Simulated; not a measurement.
**RaBr2 (fluorite): a single-point run**

Aim: a sound single-point run of RaBr2 (fluorite). The structure is shown as the input types it.

Program: an electronic-structure code. Level of theory: DFT PBEsol, scalar-relativistic, plane waves, PAW. These are calculated values, not measurements.

1 further run of the same task is left out (set aside as unsound or not needed).

### Step 1. Starting point

Symmetry: Fm-3m, No. 225, cubic system. The conventional cell has a = 7.774 Å, b = 7.774 Å, c = 7.774 Å, α = 90.00°, β = 90.00°, γ = 90.00°. Ra (site symmetry m-3m) is surrounded by 8 Br at 3.37 Å. Br (site symmetry -43m) has 4 Ra at 3.37 Å as nearest neighbours.

The input asks for a charge of -4 e on the cell.

Coordinates:

```cif
data_structure
_symmetry_space_group_name_H-M 'P 1'
_symmetry_Int_Tables_number 1
_cell_length_a 5.4973
_cell_length_b 5.4973
_cell_length_c 5.4973
_cell_angle_alpha 60.000
_cell_angle_beta 60.000
_cell_angle_gamma 60.000
_cell_volume 117.47
loop_
_atom_site_label
_atom_site_type_symbol
_atom_site_fract_x
_atom_site_fract_y
_atom_site_fract_z
_atom_site_occupancy
Ra1 Ra 0.00000 0.00000 0.00000 1
Br1 Br 0.25000 0.25000 0.25000 1
Br2 Br 0.75000 0.75000 0.75000 1
```

### Step 2. Running it

File input.yaml:

```yaml
crystal:
  lattice:
    - [0.0, 3.8871817516, 3.8871817516]
    - [3.8871817516, 0.0, 3.8871817516]
    - [3.8871817516, 3.8871817516, 0.0]
  atoms:
    - { symbol: Ra, position: [0.0, 0.0, 0.0] }
    - { symbol: Br, position: [0.25, 0.25, 0.25] }
    - { symbol: Br, position: [0.75, 0.75, 0.75] }
basis:
  ecutwfc: 600
  ecutrho_ratio: 5
kpoints:
  mp_grid: { grid: [6, 6, 6] }
hamiltonian:
  xc: pbesol
scf:
  occupations: { method: gaussian, width: 0.05 }
  max_iter: 75
output:
  forces: true
  stress: true
total_charge: -4
```

Launch:

```console
$ dft run input.yaml --threads 4 --pin off --max-ram 4096MiB --backend cpu --events-out ev --progress --plain --runs-dir out
```

Output (excerpt; [...] marks lines left out):

```text
Warning: RAYON_NUM_THREADS=4 ignored (pool sized by the plan → 4); use --threads N
[...]
Pseudopotentials: kind: paw
Pseudopotential: Ra, paw, valence charge 20, recommended cutoff 540 eV (normal), Ra.paw
Pseudopotential: Br, paw, valence charge 7, recommended cutoff 420 eV (normal), Br.paw
Functional definition: PBEsol
[...]
Crystal: 3 atoms, lattice volume = 117.472 Å³
Basis set: ecut = 600 eV, 3839 PW (Γ), exchange–correlation on 100×100×100 points (8 copies of the dense FFT grid, shifted against one another)
Bands: 23, of which v1, the nominal top of the filled ones, is band 19 counted from 1 (18 counted from 0)
Symmetry: 48 space group operations
Space group: Fm-3m (ITA 225), of the structure as read, at distance tolerance 4.9e-5 Å
k-points: 16 of 216
[...]
SCF iter   1: F=—  HF=-20652.315804 eV  |F-HF|=—  |Δ(HF+E_count)|=         —  Δρ=1.80e-1  dr2=5.13e1  ethr=3.10e-3  ⟨swp⟩=7.9  Hψ=1985  notcnv=0
[...]
SCF iter  10: F=-20629.515681 eV  HF=-20629.515681 eV  |F-HF|=3.07e-8  |Δ(HF+E_count)|=   5.71e-7  Δρ=5.13e-6  dr2=4.55e-8  ethr=3.09e-10  ⟨swp⟩=4.1  Hψ=1820  notcnv=0
[...]
SCF converged after 10 iterations
Free energy (F): -20629.515681 eV
[...]
E sigma→0 (E₀):  -20629.510493 eV
Entropy (-TS):   -0.010377 eV (-3.459 meV/atom)
Fermi energy:    9.101807 eV
[...]
--- Forces (eV/Å), atoms counted from 1 ---
  atom   1  Ra    -0.00000000     0.00000000    -0.00000000
  atom   2  Br    -0.00000000     0.00000000     0.00000000
  atom   3  Br     0.00000000    -0.00000000    -0.00000000
[...]
--- Stress (GPa, compression-positive) ---
       -5.229839       0.000000      -0.000000
       -0.000000      -5.229839      -0.000000
        0.000000      -0.000000      -5.229839
  P = ⅓ Tr σ = -5.2298 GPa (-52.298 kbar)
```

Run time: 1.6 s. Hardware: 4 threads of Arm Neoverse V2, shared host; peak memory 0.68 GiB.

### Step 3. Checking the result

This run ends as converged. Convergence says nothing about whether the input makes sense.

In the input, total_charge is -4. The typed charge changes the electron count, so this is no longer the system that was meant.

Run again and compare: delete total_charge (the default then holds).

### Step 4. A check with that setting changed

Other changes include scf.max_iter, output requests.

Changes to input.yaml since step 2:

```diff
@@ -18,3 +18,2 @@
   occupations: { method: gaussian, width: 0.05 }
-  max_iter: 75
 output:
@@ -22,2 +21,2 @@
   stress: true
-total_charge: -4
+  eigenvalues: true
```

Launch:

```console
$ dft run input.yaml --threads 4 --pin off --max-ram 4096MiB --backend cpu --events-out ev --progress --plain --runs-dir out
```

The main lines of its log:

```text
[...]
Basis set: ecut = 600 eV, 3839 PW (Γ), exchange–correlation on 100×100×100 points (8 copies of the dense FFT grid, shifted against one another)
[...]
k-points: 16 of 216
[...]
SCF iter   1: F=—  HF=-20667.111065 eV  |F-HF|=—  |Δ(HF+E_count)|=         —  Δρ=4.16e-2  dr2=5.06e0  ethr=3.10e-3  ⟨swp⟩=9.7  Hψ=2270  notcnv=0
preconditioner: auto → none  [insulator: Δε(μ)=3.220 eV  Ē_g=11.054 eV  σ=0.050 eV  W_gap=1.00  n_scr=14 (ndim 8)  ℏωp=16.1 eV  f_vac=0.052  D(μ)=0.00/eV (n_scr^D=0)  ε∞_Penn≈3.1]
SCF iter   2: F=—  HF=-20664.980334 eV  |F-HF|=—  |Δ(HF+E_count)|=    2.13e0  Δρ=1.27e-2  dr2=2.38e-1  ethr=3.10e-3  ⟨swp⟩=5.3  Hψ=1046  notcnv=0  defer=1
[...]
SCF iter   6: F=—  HF=-20664.919891 eV  |F-HF|=—  |Δ(HF+E_count)|=   1.10e-4  Δρ=1.18e-5  dr2=2.24e-7  ethr=8.96e-8  ⟨swp⟩=2.0  Hψ=532  notcnv=0
SCF iter   7: F=-20664.919892 eV  HF=-20664.919892 eV  |F-HF|=8.62e-10  |Δ(HF+E_count)|=   3.16e-7  Δρ=1.83e-6  dr2=5.80e-9  ethr=2.94e-10  ⟨swp⟩=10.4  Hψ=2372  notcnv=0
[...]
SCF converged after 7 iterations
Free energy (F): -20664.919892 eV
[...]
E sigma→0 (E₀):  -20664.919892 eV
Fermi energy:    5.982348 eV
[...]
  P = ⅓ Tr σ = 0.0089 GPa (0.089 kbar)
[...]
```

It took 1.1 s on 4 threads of Arm Neoverse V2, shared host; peak memory 0.67 GiB.

```
       run     ending   energy change  pressure (GPa)  gap (eV)  force (eV/Å)  cycles   time
 first try  converged  not comparable            -5.2      0.00          0.00      10  1.6 s
second try  converged               -             0.0      4.28          0.00       7  1.1 s
```

### Step 5. Outcome

| quantity | value |
| --- | --- |
| first try | converged, 10 SCF cycles |
| fault in the input | wrong charge |
| second try | converged, 7 SCF cycles |
| energy (zero set by the potentials) | -20664.9199 eV |
| pressure | 0.01 GPa |
| gap on the mesh | 4.28 eV |
| largest force | 0.000 eV/Å |

In words: Both runs converge, but their results differ; on mending, the pressure goes from -5.2 to 0.0 GPa, a gap of 4.28 eV opens on the mesh. Only the second answers the question as it was meant. The gap of the reference lacks spin-orbit coupling, though the cell holds Ra.

These are semilocal Kohn-Sham gaps, which aren't the measured quantity. Such gaps usually fall short of the measured ones.
